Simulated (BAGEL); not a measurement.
# B3LYP/cc-pVDZ (density fitting with qzvpp-jkfit) run of CH4FGa (SMILES [CH3][GaH][F])

What is the energy change on altering one bond length of CH4FGa at B3LYP/cc-pVDZ (density fitting with qzvpp-jkfit)? 

The results are computed with BAGEL 1.2.2.

## (1) Starting point

CH4FGa: 7 atoms, total charge 0, spin state singlet. As SMILES, `[CH3][GaH][F]`. Geometry: relaxed at PBE0-D4/def2-TZVP.

Bond lengths: C1–Ga2 1.950 Å, Ga2–F3 1.767 Å, C1–H4 1.093 Å, C1–H5 1.091 Å, C1–H6 1.091 Å, Ga2–H7 1.559 Å. Angles: C1–Ga2–F3 114.1°, C1–Ga2–H7 133.5°, F3–Ga2–H7 112.5°, Ga2–C1–H4 109.4°, Ga2–C1–H5 110.1°, Ga2–C1–H6 111.7°, H4–C1–H5 108.0°, H4–C1–H6 107.9°, H5–C1–H6 109.6°.

## (2) A single-point energy at B3LYP/cc-pVDZ (density fitting with qzvpp-jkfit)

Contents of dft.json:

```json
{ "bagel": [

{
  "title": "molecule",
  "basis": "cc-pvdz.json",
  "df_basis": "qzvpp-jkfit",
  "angstrom": true,
  "geometry": [
    { "atom": "C", "xyz": [      -0.636400,       0.652900,      -0.190800 ] },
    { "atom": "Ga", "xyz": [       0.635100,      -0.796500,       0.098700 ] },
    { "atom": "F", "xyz": [       1.908900,      -0.415700,       1.262200 ] },
    { "atom": "H", "xyz": [      -1.465200,       0.555000,       0.515700 ] },
    { "atom": "H", "xyz": [      -0.154100,       1.614900,      -0.013500 ] },
    { "atom": "H", "xyz": [      -1.050800,       0.631100,      -1.199700 ] },
    { "atom": "H", "xyz": [       0.762400,      -2.241700,      -0.472600 ] }
  ]
},

{
  "title": "ks",
  "xc_func": "b3lyp"
},

{
  "title": "print",
  "file": "orbitals.molden",
  "orbitals": true
}

]}
```

The basis set cc-pVDZ is read from a file made from the Basis Set Exchange's data (not shown).

Command:

```console
$ BAGEL_NUM_THREADS=1 BAGEL dft.json > dft.out
```

Standard output:

```text
* using 1 threads per process

  ===============================================================
  ===============================================================

  *** Geometry ***

  { "atom" : "C", "xyz" : [     -1.202622,      1.233802,     -0.360560 ] },
  { "atom" : "Ga", "xyz" : [      1.200165,     -1.505167,      0.186516 ] },
  { "atom" : "F", "xyz" : [      3.607298,     -0.785559,      2.385212 ] },
  { "atom" : "H", "xyz" : [     -2.768827,      1.048798,      0.974532 ] },
  { "atom" : "H", "xyz" : [     -0.291207,      3.051719,     -0.025511 ] },
  { "atom" : "H", "xyz" : [     -1.985724,      1.192606,     -2.267104 ] },
  { "atom" : "H", "xyz" : [      1.440727,     -4.236199,     -0.893085 ] },

  Number of auxiliary basis functions:      490

  Since a DF basis is specified, we compute 2- and 3-index integrals:
    o Being stored without compression. Storage requirement is 0.022 GB

  Number of basis functions:       75
  Number of electrons      :       50

    * METHOD: MOLECULE                             0.25

  *** Kohn-Sham DFT ***

    * Removing 11237 points whose weight is below 1.00e-10
    * Grid points: 93105

  === Nuclear Repulsion ===
   189.8512506167

       - DIIS with orbital gradients will be used.

  === KS iteration (b3lyp / cc-pvdz.json) ===
      0      -2044.64017981          0.09292116           0.32
      1      -1920.13518029          0.25747906           0.30
      2      -2034.34697017          0.14259006           0.27
      3      -2039.44545849          0.18704572           0.27
      4      -2064.68520977          0.02997760           0.27
      5      -2063.29497483          0.06858374           0.27
      6      -2065.18323489          0.01254582           0.27
      7      -2065.24725645          0.00579802           0.27
      8      -2065.26687734          0.00116122           0.27
      9      -2065.26757234          0.00018543           0.27
     10      -2065.26759396          0.00003047           0.28
     11      -2065.26759431          0.00000328           0.27
     12      -2065.26759431          0.00000051           0.27
     13      -2065.26759431          0.00000019           0.28
     14      -2065.26759431          0.00000007           0.28
     15      -2065.26759431          0.00000004           0.27
     16      -2065.26759431          0.00000002           0.27
     17      -2065.26759431          0.00000000           0.27
    * SCF iteration converged.

    * Permanent dipole moment:
           (    0.824447,    -0.067943,     0.592517) a.u.

    * METHOD: KS                                   5.44

    * METHOD: PRINT                                0.02

  ===============================================================
```

Run time: 6 s. Hardware: 1 thread of Arm Neoverse V1, shared host; peak memory 0.36 GiB.

## (3) The distorted shape, same level

Contents of input.json:

```json
{ "bagel" : [

{
  "title" : "molecule",
  "basis" : "cc-pvdz.json",
  "df_basis" : "qzvpp-jkfit",
  "angstrom" : true,
  "geometry" : [
    { "atom" : "C", "xyz" : [      -0.387750,       0.682271,      -0.402758 ] },
    { "atom" : "Ga", "xyz" : [       0.883750,      -0.767129,      -0.113258 ] },
    { "atom" : "F", "xyz" : [       2.157550,      -0.386329,       1.050242 ] },
    { "atom" : "H", "xyz" : [      -1.465200,       0.555000,       0.515700 ] },
    { "atom" : "H", "xyz" : [       0.094550,       1.644271,      -0.225458 ] },
    { "atom" : "H", "xyz" : [      -0.802150,       0.660471,      -1.411658 ] },
    { "atom" : "H", "xyz" : [       1.011050,      -2.212329,      -0.684558 ] }
  ]
},

{
  "title" : "ks",
  "xc_func" : "b3lyp"
},

{
  "title" : "print",
  "file" : "orbitals.molden",
  "orbitals" : true
}

]}
```

The basis set cc-pVDZ is read from a file made from the Basis Set Exchange's data (not shown).

Command:

```console
$ BAGEL_NUM_THREADS=1 BAGEL input.json > input.out
```

Standard output:

```text
* using 1 threads per process

  ===============================================================
  ===============================================================

  *** Geometry ***

  { "atom" : "C", "xyz" : [     -0.732741,      1.289305,     -0.761102 ] },
  { "atom" : "Ga", "xyz" : [      1.670045,     -1.449664,     -0.214027 ] },
  { "atom" : "F", "xyz" : [      4.077179,     -0.730056,      1.984670 ] },
  { "atom" : "H", "xyz" : [     -2.768827,      1.048798,      0.974532 ] },
  { "atom" : "H", "xyz" : [      0.178674,      3.107222,     -0.426054 ] },
  { "atom" : "H", "xyz" : [     -1.515844,      1.248109,     -2.667647 ] },
  { "atom" : "H", "xyz" : [      1.910608,     -4.180696,     -1.293627 ] },

  Number of auxiliary basis functions:      490

  Since a DF basis is specified, we compute 2- and 3-index integrals:
    o Being stored without compression. Storage requirement is 0.022 GB

  Number of basis functions:       75
  Number of electrons      :       50

    * METHOD: MOLECULE                             0.25

  *** Kohn-Sham DFT ***

    * Removing 10841 points whose weight is below 1.00e-10
    * Grid points: 93501

  === Nuclear Repulsion ===
   188.4744639627

       - DIIS with orbital gradients will be used.

  === KS iteration (b3lyp / cc-pvdz.json) ===
      0      -2044.92255721          0.09169236           0.36
      1      -1922.85809254          0.27694371           0.32
      2      -2034.97451344          0.14068839           0.33
      3      -2033.46540521          0.11796884           0.29
      4      -2045.95879946          0.14286816           0.29
      5      -2062.19094022          0.06994568           0.29
      6      -2064.19773961          0.04045993           0.29
      7      -2065.13055493          0.01334878           0.29
      8      -2065.17621279          0.01056316           0.29
      9      -2065.22930846          0.00270028           0.29
     10      -2065.23306479          0.00026197           0.29
     11      -2065.23310611          0.00006289           0.29
     12      -2065.23310814          0.00003195           0.29
     13      -2065.23310871          0.00000687           0.29
     14      -2065.23310874          0.00000109           0.29
     15      -2065.23310874          0.00000034           0.29
     16      -2065.23310874          0.00000011           0.29
     17      -2065.23310874          0.00000005           0.29
     18      -2065.23310874          0.00000001           0.29
     19      -2065.23310874          0.00000001           0.29
     20      -2065.23310874          0.00000000           0.29
    * SCF iteration converged.

    * Permanent dipole moment:
           (    0.758339,    -0.067360,     0.645765) a.u.

    * METHOD: KS                                   6.70

    * METHOD: PRINT                                0.02

  ===============================================================
```

It took 7.2 s on 1 thread of Arm Neoverse V1, shared host; peak memory 0.37 GiB.

## (4) Outcome

At B3LYP/cc-pVDZ (density fitting with qzvpp-jkfit):

```
                                                         quantity           value
                                        first shape: total energy  -2065.26759 Eh
                                       first shape: dipole moment          2.59 D
                                         first shape: HOMO energy        -8.05 eV
                                         first shape: LUMO energy        -1.29 eV
                                       first shape: HOMO–LUMO gap         6.76 eV
                                    distorted shape: total energy  -2065.23311 Eh
                                   distorted shape: dipole moment          2.54 D
                                     distorted shape: HOMO energy        -8.09 eV
                                     distorted shape: LUMO energy        -1.39 eV
                                   distorted shape: HOMO–LUMO gap         6.70 eV
energy change with the C1–H4 bond stretched from 1.093 to 1.421 Å        0.938 eV
```

With the C1–H4 bond stretched from 1.093 to 1.421 Å the energy rises by 0.94 eV (21.6 kcal/mol). The first shape isn't relaxed at this level, so the change isn't measured from a minimum.
